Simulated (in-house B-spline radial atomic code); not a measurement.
# Bk⁴⁺: excited configurations

Wanted: excitation energies of Bk⁴⁺ as differences of total energies (ΔSCF).

Program: in-house B-spline radial atomic code version 1. Level of theory: scalar-relativistic (spin-free one-electron X2C) LC-wPBE, spin-polarised, spherical density, exact exchange averaged over the configuration, Fermi nucleus, basis-set limit. These are calculated values, not measurements, unless marked.

### 1 What is computed

```
element       : berkelium (Z = 97)
charge        : +4
electrons     : 93
configuration : [Rn] 5f7
Hamiltonian   : scalar-relativistic (X2C)
nucleus       : Fermi, rms radius 5.815 fm
```

The outer shells:

[Rn] 5f7
```
[Rn] core
5f [↑ ][↑ ][↑ ][↑ ][↑ ][↑ ][↑ ]
```

Where spins are not typed, each open shell is filled with up spins first.

Settings of the run:

```ini
Z = 97
electrons = 93.0
configuration = [Rn] 5f7
hamiltonian = x2c
method = lc_wpbe
spin_polarised = True
nucleus = fermi
rms_radius = 5.815319278795736
mass_number = 247
atomic_mass = 247.070305889
speed_of_light = 137.035999084
exact_exchange = averaged over the configuration
```

This reference run was done before. Its total energy is -32085.689351 hartree, and its levels are (the highest eight at most):

```tsv
orbital	occupation	energy (eV)	<r> (bohr)
5p down	3	-304.47	0.6750
5d up	5	-174.66	0.7889
5d down	5	-169.67	0.7852
6s up	1	-104.36	1.300
6s down	1	-100.30	1.317
6p up	3	-70.592	1.557
6p down	3	-67.622	1.586
5f up	7	-54.192	1.101
```

### 2 Configuration [Xe] 4f14 5d10 5f7 6s2 6p5 6d1

Settings: those of step 1 with these lines changed.

```diff
@@ -2,3 +2,3 @@
 electrons = 93.0
-configuration = [Rn] 5f7
+configuration = [Xe] 4f14 5d10 5f7 6s2 6p5 6d1
 hamiltonian = x2c
```

Command:

```bash
$ python run_scf.py task.json out
```

task.json lists these runs, among others, and the program works through them in turn.

From the run's result record (rounded, not every field):

```text
{
  "status": "converged",
  "scf [iteration, energy, orbital gradient]": [
    [1, -32060.9048376, 1.78],
    [2, -32075.9455327, 0.669],
    [3, -32084.0933078, 0.158],
    [4, -32084.6230047, 0.0545],
    [5, -32084.6783171, 0.0205],
    [6, -32084.6864034, 0.00402],
    [7, -32084.6865493, 0.00154],
    [8, -32084.6866186, 0.000116],
    [9, -32084.6866189, 7.68e-06],
    [10, -32084.6866189, 1.89e-06],
    [11, -32084.6866189, 1.45e-07]
  ],
  "energy [hartree]": {"total": -32084.6866189, "kinetic": 40527.276951, "nuclear": -83836.7560714, "coulomb": 11760.8134424, "exact_exchange": -20.1893521387, "xc": -515.831588854},
  "orbitals [hartree, bohr; first row names the columns]": [
    ["name", "occ", "eps", "<r>"],
    ["1s up", 1.0, -4832.046, 0.011622],
    ["1s down", 1.0, -4832.0443, 0.011622],
    ["2s up", 1.0, -923.38907, 0.051751],
    ["2s down", 1.0, -923.38639, 0.051751],
    ["2p up", 3.0, -760.10459, 0.049056],
    ["2p down", 3.0, -760.10148, 0.049056],
    ["3s up", 1.0, -238.64765, 0.13573],
    ["3s down", 1.0, -238.6104, 0.13572],
    ["3p up", 3.0, -193.66061, 0.14056],
    ["3p down", 3.0, -193.62135, 0.14055],
    ["3d up", 5.0, -154.55009, 0.12938],
    ["3d down", 5.0, -154.51866, 0.12937],
    ["4s up", 1.0, -64.150421, 0.29367],
    ["4s down", 1.0, -64.126485, 0.29371],
    ["4p up", 3.0, -49.377636, 0.31701],
    ["4p down", 3.0, -49.357956, 0.31702],
    ["4d up", 5.0, -34.669187, 0.32987],
    ["4d down", 5.0, -34.647082, 0.32981],
    ["5s up", 1.0, -16.138217, 0.60286],
    ["5s down", 1.0, -16.022417, 0.6011],
    ["5p up", 3.0, -11.434381, 0.67736],
    ["5p down", 3.0, -11.286977, 0.67498],
    ["4f up", 7.0, -19.989923, 0.32174],
    ["4f down", 7.0, -19.954006, 0.32165],
    ["5d up", 5.0, -6.5230061, 0.78863],
    ["5d down", 5.0, -6.3297894, 0.78389],
    ["5f up", 7.0, -2.0919815, 1.0959],
    ["6s up", 1.0, -3.9324686, 1.2972],
    ["6s down", 1.0, -3.7215762, 1.3047],
    ["6p up", 3.0, -2.6894464, 1.5495],
    ["6p down", 2.0, -2.5160392, 1.5729],
    ["6d up", 1.0, -1.5086137, 2.0976]
  ],
  "sum_r [bohr^k]": {"-1": 916.2711, "1": 46.40943, "2": 47.37},
  "energy_minus_base [hartree]": 1.00273225
}
```

Wall time 2.1 s (1 thread, shared host).

energy_minus_base is the energy less that of the reference run.

### 3 Run with [Xe] 4f13 5d10 5f7 6s2 6p6 6d1

Settings: those of step 2 with these lines changed.

```diff
@@ -2,3 +2,3 @@
 electrons = 93.0
-configuration = [Xe] 4f14 5d10 5f7 6s2 6p5 6d1
+configuration = [Xe] 4f13 5d10 5f7 6s2 6p6 6d1
 hamiltonian = x2c
```

Main fields:

```text
{
  "status": "converged",
  "scf [iteration, energy, orbital gradient]": [
    [1, -32038.1428156, 1.78],
    [2, -32055.0782453, 0.762],
    [3, -32066.1425574, 0.2],
    [4, -32066.7843106, 0.0675],
    [5, -32066.8505977, 0.0202],
    [6, -32066.8593269, 0.00506],
    [7, -32066.859628, 0.00166],
    [8, -32066.8597081, 0.000215],
    [9, -32066.8597088, 1.64e-05],
    [10, -32066.8597089, 2.98e-06],
    [11, -32066.8597089, 1.37e-07]
  ],
  "energy [hartree]": {"total": -32066.8597089, "kinetic": 40513.4212288, "nuclear": -83732.6310872, "coulomb": 11686.5900701, "exact_exchange": -20.1438394929, "xc": -514.096081066},
  "orbitals [hartree, bohr; first row names the columns]": [
    ["name", "occ", "eps", "<r>"],
    ["1s up", 1.0, -4833.1435, 0.011623],
    ["1s down", 1.0, -4833.1437, 0.011623],
    ["2s up", 1.0, -924.57874, 0.051754],
    ["2s down", 1.0, -924.57501, 0.051753],
    ["2p up", 3.0, -761.28774, 0.04906],
    ["2p down", 3.0, -761.28431, 0.049059],
    ["3s up", 1.0, -239.95657, 0.13573],
    ["3s down", 1.0, -239.87023, 0.13571],
    ["3p up", 3.0, -194.96704, 0.14056],
    ["3p down", 3.0, -194.87512, 0.14053],
    ["3d up", 5.0, -155.85125, 0.12939],
    ["3d down", 5.0, -155.77862, 0.12935],
    ["4s up", 1.0, -65.225638, 0.29295],
    ["4s down", 1.0, -65.132787, 0.29304],
    ["4p up", 3.0, -50.39287, 0.31592],
    ["4p down", 3.0, -50.30939, 0.31599],
    ["4d up", 5.0, -35.654561, 0.32812],
    ["4d down", 5.0, -35.569633, 0.32818],
    ["5s up", 1.0, -16.606058, 0.59763],
    ["5s down", 1.0, -16.463424, 0.59625],
    ["5p up", 3.0, -11.821468, 0.66977],
    ["5p down", 3.0, -11.653002, 0.66793],
    ["4f up", 7.0, -21.022997, 0.31864],
    ["4f down", 6.0, -20.914624, 0.31879],
    ["5d up", 5.0, -6.8234735, 0.77456],
    ["5d down", 5.0, -6.6180593, 0.77202],
    ["5f up", 7.0, -2.2619116, 1.0429],
    ["6s up", 1.0, -4.0200361, 1.2768],
    ["6s down", 1.0, -3.8568267, 1.2903],
    ["6p up", 3.0, -2.739288, 1.5237],
    ["6p down", 3.0, -2.6054103, 1.5455],
    ["6d up", 1.0, -1.5257137, 2.0638]
  ],
  "sum_r [bohr^k]": {"-1": 915.2023, "1": 46.81438, "2": 47.87231},
  "energy_minus_base [hartree]": 18.8296423
}
```

Run time: 2.2 s. Hardware: 1 thread, shared host.

### 4 Configuration [Xe] 4f14 5d10 5f7 6s2 6p5 6f1

Settings: those of step 3 with these lines changed.

```diff
@@ -2,3 +2,3 @@
 electrons = 93.0
-configuration = [Xe] 4f13 5d10 5f7 6s2 6p6 6d1
+configuration = [Xe] 4f14 5d10 5f7 6s2 6p5 6f1
 hamiltonian = x2c
```

Main fields:

```text
{
  "status": "converged",
  "scf [iteration, energy, orbital gradient]": [
    [1, -32059.9347481, 1.78],
    [2, -32074.9483301, 0.663],
    [3, -32082.3756978, 0.237],
    [4, -32083.670218, 0.0802],
    [5, -32083.8888927, 0.0368],
    [6, -32083.9118194, 0.00993],
    [7, -32083.9134213, 0.00446],
    [8, -32083.9138986, 0.000387],
    [9, -32083.9139019, 4.57e-05],
    [10, -32083.9139019, 2.72e-06],
    [11, -32083.9139019, 1.08e-07]
  ],
  "energy [hartree]": {"total": -32083.9139019, "kinetic": 40526.6048304, "nuclear": -83820.5098734, "coulomb": 11745.7915038, "exact_exchange": -20.1613815899, "xc": -515.638981165},
  "orbitals [hartree, bohr; first row names the columns]": [
    ["name", "occ", "eps", "<r>"],
    ["1s up", 1.0, -4832.2146, 0.011622],
    ["1s down", 1.0, -4832.2128, 0.011622],
    ["2s up", 1.0, -923.5575, 0.051751],
    ["2s down", 1.0, -923.55589, 0.051751],
    ["2p up", 3.0, -760.27329, 0.049056],
    ["2p down", 3.0, -760.27106, 0.049056],
    ["3s up", 1.0, -238.81153, 0.13573],
    ["3s down", 1.0, -238.77387, 0.13572],
    ["3p up", 3.0, -193.82444, 0.14056],
    ["3p down", 3.0, -193.78475, 0.14055],
    ["3d up", 5.0, -154.7142, 0.12938],
    ["3d down", 5.0, -154.6829, 0.12937],
    ["4s up", 1.0, -64.313106, 0.29367],
    ["4s down", 1.0, -64.289519, 0.29371],
    ["4p up", 3.0, -49.540293, 0.31701],
    ["4p down", 3.0, -49.520968, 0.31702],
    ["4d up", 5.0, -34.831777, 0.32986],
    ["4d down", 5.0, -34.810149, 0.32981],
    ["5s up", 1.0, -16.299174, 0.60288],
    ["5s down", 1.0, -16.183914, 0.60109],
    ["5p up", 3.0, -11.595894, 0.67744],
    ["5p down", 3.0, -11.448306, 0.675],
    ["4f up", 7.0, -20.152177, 0.32174],
    ["4f down", 7.0, -20.116486, 0.32165],
    ["5d up", 5.0, -6.685511, 0.78861],
    ["5d down", 5.0, -6.4915936, 0.78401],
    ["5f up", 7.0, -2.2482783, 1.0856],
    ["6s up", 1.0, -4.0859818, 1.2908],
    ["6s down", 1.0, -3.8840277, 1.3012],
    ["6p up", 3.0, -2.8215731, 1.5319],
    ["6p down", 2.0, -2.6695975, 1.5594],
    ["6f up", 1.0, -0.76717529, 3.7317]
  ],
  "sum_r [bohr^k]": {"-1": 916.1038, "1": 47.88306, "2": 57.41477},
  "energy_minus_base [hartree]": 1.77544929
}
```

Wall time 2.1 s (1 thread, shared host).

### 5 [Rn] 5f6 7s1

Settings: those of step 4 with these lines changed.

```diff
@@ -2,3 +2,3 @@
 electrons = 93.0
-configuration = [Xe] 4f14 5d10 5f7 6s2 6p5 6f1
+configuration = [Rn] 5f6 7s1
 hamiltonian = x2c
```

Main fields:

```text
{
  "status": "converged",
  "scf [iteration, energy, orbital gradient]": [
    [1, -32062.8230701, 1.78],
    [2, -32078.0207235, 0.619],
    [3, -32084.4994638, 0.169],
    [4, -32084.9540377, 0.0595],
    [5, -32085.0074003, 0.0179],
    [6, -32085.0138329, 0.00366],
    [7, -32085.0140086, 0.00138],
    [8, -32085.0140672, 0.00044],
    [9, -32085.0140688, 4.72e-05],
    [10, -32085.0140689, 3.71e-06],
    [11, -32085.0140689, 4.42e-07]
  ],
  "energy [hartree]": {"total": -32085.0140689, "kinetic": 40529.2137295, "nuclear": -83819.6392672, "coulomb": 11741.0319791, "exact_exchange": -20.2835712402, "xc": -515.336939009},
  "orbitals [hartree, bohr; first row names the columns]": [
    ["name", "occ", "eps", "<r>"],
    ["1s up", 1.0, -4832.2351, 0.011623],
    ["1s down", 1.0, -4832.2341, 0.011623],
    ["2s up", 1.0, -923.60689, 0.051752],
    ["2s down", 1.0, -923.60579, 0.051752],
    ["2p up", 3.0, -760.32086, 0.049057],
    ["2p down", 3.0, -760.31985, 0.049057],
    ["3s up", 1.0, -238.883, 0.13573],
    ["3s down", 1.0, -238.85048, 0.13572],
    ["3p up", 3.0, -193.89562, 0.14056],
    ["3p down", 3.0, -193.86146, 0.14055],
    ["3d up", 5.0, -154.78557, 0.12939],
    ["3d down", 5.0, -154.75872, 0.12937],
    ["4s up", 1.0, -64.381554, 0.29366],
    ["4s down", 1.0, -64.361835, 0.2937],
    ["4p up", 3.0, -49.608207, 0.317],
    ["4p down", 3.0, -49.592229, 0.31701],
    ["4d up", 5.0, -34.899581, 0.32985],
    ["4d down", 5.0, -34.881664, 0.3298],
    ["5s up", 1.0, -16.355707, 0.60242],
    ["5s down", 1.0, -16.256722, 0.60081],
    ["5p up", 3.0, -11.64428, 0.67642],
    ["5p down", 3.0, -11.516166, 0.67421],
    ["4f up", 7.0, -20.221629, 0.3217],
    ["4f down", 7.0, -20.191376, 0.32162],
    ["5d up", 5.0, -6.7169342, 0.78548],
    ["5d down", 5.0, -6.5505298, 0.78241],
    ["6s up", 1.0, -4.0542197, 1.2823],
    ["6s down", 1.0, -3.9184891, 1.2969],
    ["6p up", 3.0, -2.7771643, 1.5333],
    ["6p down", 3.0, -2.6724052, 1.5472],
    ["5f up", 6.0, -2.2461364, 1.0704],
    ["7s up", 1.0, -1.4210051, 2.7419]
  ],
  "sum_r [bohr^k]": {"-1": 916.0977, "1": 47.20019, "2": 51.09563},
  "energy_minus_base [hartree]": 0.675282328
}
```

Wall time 2.2 s (1 thread, shared host).

### 6 [Xe] 4f14 5d9 5f7 6s2 6p6 6d1

Settings: those of step 5 with these lines changed.

```diff
@@ -2,3 +2,3 @@
 electrons = 93.0
-configuration = [Rn] 5f6 7s1
+configuration = [Xe] 4f14 5d9 5f7 6s2 6p6 6d1
 hamiltonian = x2c
```

Main fields:

```text
{
  "status": "converged",
  "scf [iteration, energy, orbital gradient]": [
    [1, -32053.6295853, 1.78],
    [2, -32070.9496351, 0.726],
    [3, -32080.1598754, 0.195],
    [4, -32080.7858682, 0.0657],
    [5, -32080.8506612, 0.0207],
    [6, -32080.8601563, 0.00469],
    [7, -32080.8604043, 0.00152],
    [8, -32080.8604842, 0.000224],
    [9, -32080.860485, 1.75e-05],
    [10, -32080.860485, 3.06e-06],
    [11, -32080.860485, 1.48e-07]
  ],
  "energy [hartree]": {"total": -32080.860485, "kinetic": 40524.2744168, "nuclear": -83807.4726706, "coulomb": 11737.8892413, "exact_exchange": -20.1533889197, "xc": -515.398083594},
  "orbitals [hartree, bohr; first row names the columns]": [
    ["name", "occ", "eps", "<r>"],
    ["1s up", 1.0, -4832.3559, 0.011623],
    ["1s down", 1.0, -4832.356, 0.011622],
    ["2s up", 1.0, -923.71839, 0.051751],
    ["2s down", 1.0, -923.70701, 0.051751],
    ["2p up", 3.0, -760.43331, 0.049056],
    ["2p down", 3.0, -760.42348, 0.049056],
    ["3s up", 1.0, -238.94908, 0.13573],
    ["3s down", 1.0, -238.90634, 0.13572],
    ["3p up", 3.0, -193.96157, 0.14056],
    ["3p down", 3.0, -193.91641, 0.14054],
    ["3d up", 5.0, -154.85625, 0.12938],
    ["3d down", 5.0, -154.81647, 0.12936],
    ["4s up", 1.0, -64.43874, 0.29364],
    ["4s down", 1.0, -64.406953, 0.29369],
    ["4p up", 3.0, -49.663659, 0.31697],
    ["4p down", 3.0, -49.637426, 0.31698],
    ["4d up", 5.0, -34.955229, 0.3298],
    ["4d down", 5.0, -34.925217, 0.32973],
    ["5s up", 1.0, -16.398502, 0.60189],
    ["5s down", 1.0, -16.241667, 0.59978],
    ["5p up", 3.0, -11.677869, 0.6752],
    ["5p down", 3.0, -11.480397, 0.67266],
    ["4f up", 7.0, -20.275177, 0.32163],
    ["4f down", 7.0, -20.229624, 0.32147],
    ["5d up", 5.0, -6.7359561, 0.78257],
    ["5d down", 4.0, -6.4989097, 0.77993],
    ["5f up", 7.0, -2.2314614, 1.0603],
    ["6s up", 1.0, -4.0110373, 1.2817],
    ["6s down", 1.0, -3.8376417, 1.2973],
    ["6p up", 3.0, -2.7342304, 1.5292],
    ["6p down", 3.0, -2.5946301, 1.5532],
    ["6d up", 1.0, -1.5229316, 2.0711]
  ],
  "sum_r [bohr^k]": {"-1": 915.9703, "1": 46.71564, "2": 48.04449},
  "energy_minus_base [hartree]": 4.8288662
}
```

Run time: 1.8 s. Hardware: 1 thread, shared host.

### 7 Configuration [Xe] 4f13 5d10 5f8 6s2 6p6

Settings: those of step 6 with these lines changed.

```diff
@@ -2,3 +2,3 @@
 electrons = 93.0
-configuration = [Xe] 4f14 5d9 5f7 6s2 6p6 6d1
+configuration = [Xe] 4f13 5d10 5f8 6s2 6p6
 hamiltonian = x2c
```

Main fields:

```text
{
  "status": "converged",
  "scf [iteration, energy, orbital gradient]": [
    [1, -32037.7278828, 1.78],
    [2, -32054.3668006, 0.8],
    [3, -32066.5742267, 0.209],
    [4, -32067.2407052, 0.07],
    [5, -32067.314076, 0.0218],
    [6, -32067.3230995, 0.00504],
    [7, -32067.3233963, 0.00209],
    [8, -32067.3235273, 0.000246],
    [9, -32067.3235287, 2.29e-05],
    [10, -32067.3235287, 3.83e-06],
    [11, -32067.3235287, 1.71e-07]
  ],
  "energy [hartree]": {"total": -32067.3235287, "kinetic": 40513.30569, "nuclear": -83753.7718067, "coulomb": 11707.6093094, "exact_exchange": -20.1087269496, "xc": -514.357994457},
  "orbitals [hartree, bohr; first row names the columns]": [
    ["name", "occ", "eps", "<r>"],
    ["1s up", 1.0, -4832.9223, 0.011623],
    ["1s down", 1.0, -4832.9223, 0.011623],
    ["2s up", 1.0, -924.34405, 0.051753],
    ["2s down", 1.0, -924.34164, 0.051753],
    ["2p up", 3.0, -761.05411, 0.049059],
    ["2p down", 3.0, -761.05181, 0.049059],
    ["3s up", 1.0, -239.70027, 0.13573],
    ["3s down", 1.0, -239.62157, 0.13571],
    ["3p up", 3.0, -194.71061, 0.14056],
    ["3p down", 3.0, -194.62673, 0.14053],
    ["3d up", 5.0, -155.59622, 0.12938],
    ["3d down", 5.0, -155.53039, 0.12935],
    ["4s up", 1.0, -64.974433, 0.29297],
    ["4s down", 1.0, -64.886538, 0.29304],
    ["4p up", 3.0, -50.142886, 0.31593],
    ["4p down", 3.0, -50.063494, 0.316],
    ["4d up", 5.0, -35.404486, 0.32813],
    ["4d down", 5.0, -35.324299, 0.32821],
    ["5s up", 1.0, -16.35457, 0.59789],
    ["5s down", 1.0, -16.236856, 0.59681],
    ["5p up", 3.0, -11.574777, 0.67057],
    ["5p down", 3.0, -11.43677, 0.66908],
    ["4f up", 7.0, -20.76944, 0.31867],
    ["4f down", 6.0, -20.668643, 0.31884],
    ["5d up", 5.0, -6.588972, 0.77739],
    ["5d down", 5.0, -6.4203526, 0.77532],
    ["5f up", 7.0, -2.0661701, 1.0665],
    ["5f down", 1.0, -1.9157551, 1.0875],
    ["6s up", 1.0, -3.8643526, 1.2896],
    ["6s down", 1.0, -3.7374517, 1.3044],
    ["6p up", 3.0, -2.6085758, 1.5447],
    ["6p down", 3.0, -2.5178265, 1.5703]
  ],
  "sum_r [bohr^k]": {"-1": 915.4195, "1": 46.20548, "2": 45.57778},
  "energy_minus_base [hartree]": 18.3658225
}
```

It took 1.9 s on 1 thread, shared host.

### 8 All configurations in order

| net move | configuration | 2|M_S|+1 | energy above the reference (eV) | largest <r> (bohr) |
| --- | --- | --- | --- | --- |
| 5f → 7s | [Rn] 5f6 7s1 | 8 | 18.375 | 2.74 |
| 6p → 6d | [Xe] 4f14 5d10 5f7 6s2 6p5 6d1 | 10 | 27.286 | 2.10 |
| 6p → 6f | [Xe] 4f14 5d10 5f7 6s2 6p5 6f1 | 10 | 48.312 | 3.73 |
| 5d → 6d | [Xe] 4f14 5d9 5f7 6s2 6p6 6d1 | 10 | 131.40 | 2.07 |
| 4f → 5f | [Xe] 4f13 5d10 5f8 6s2 6p6 | 8 | 499.76 | 1.57 |
| 4f → 6d | [Xe] 4f13 5d10 5f7 6s2 6p6 6d1 | 10 | 512.38 | 2.06 |

What this shows: At the bottom stands 5f → 7s (18.375 eV), at the top 4f → 6d (512.38 eV). 3 of them lie more than 60 % above minus the reference's highest level (54.192 eV), in the range where a state can decay by emitting an electron. Two partly filled shells share a symmetry and can mix in the average, which may lower the energy, for: 4f → 5f. The reference has 2|M_S|+1 = 8; 4 of the configurations differ from it in spin. These are spherical averages at the typed spins, not spectroscopic levels.
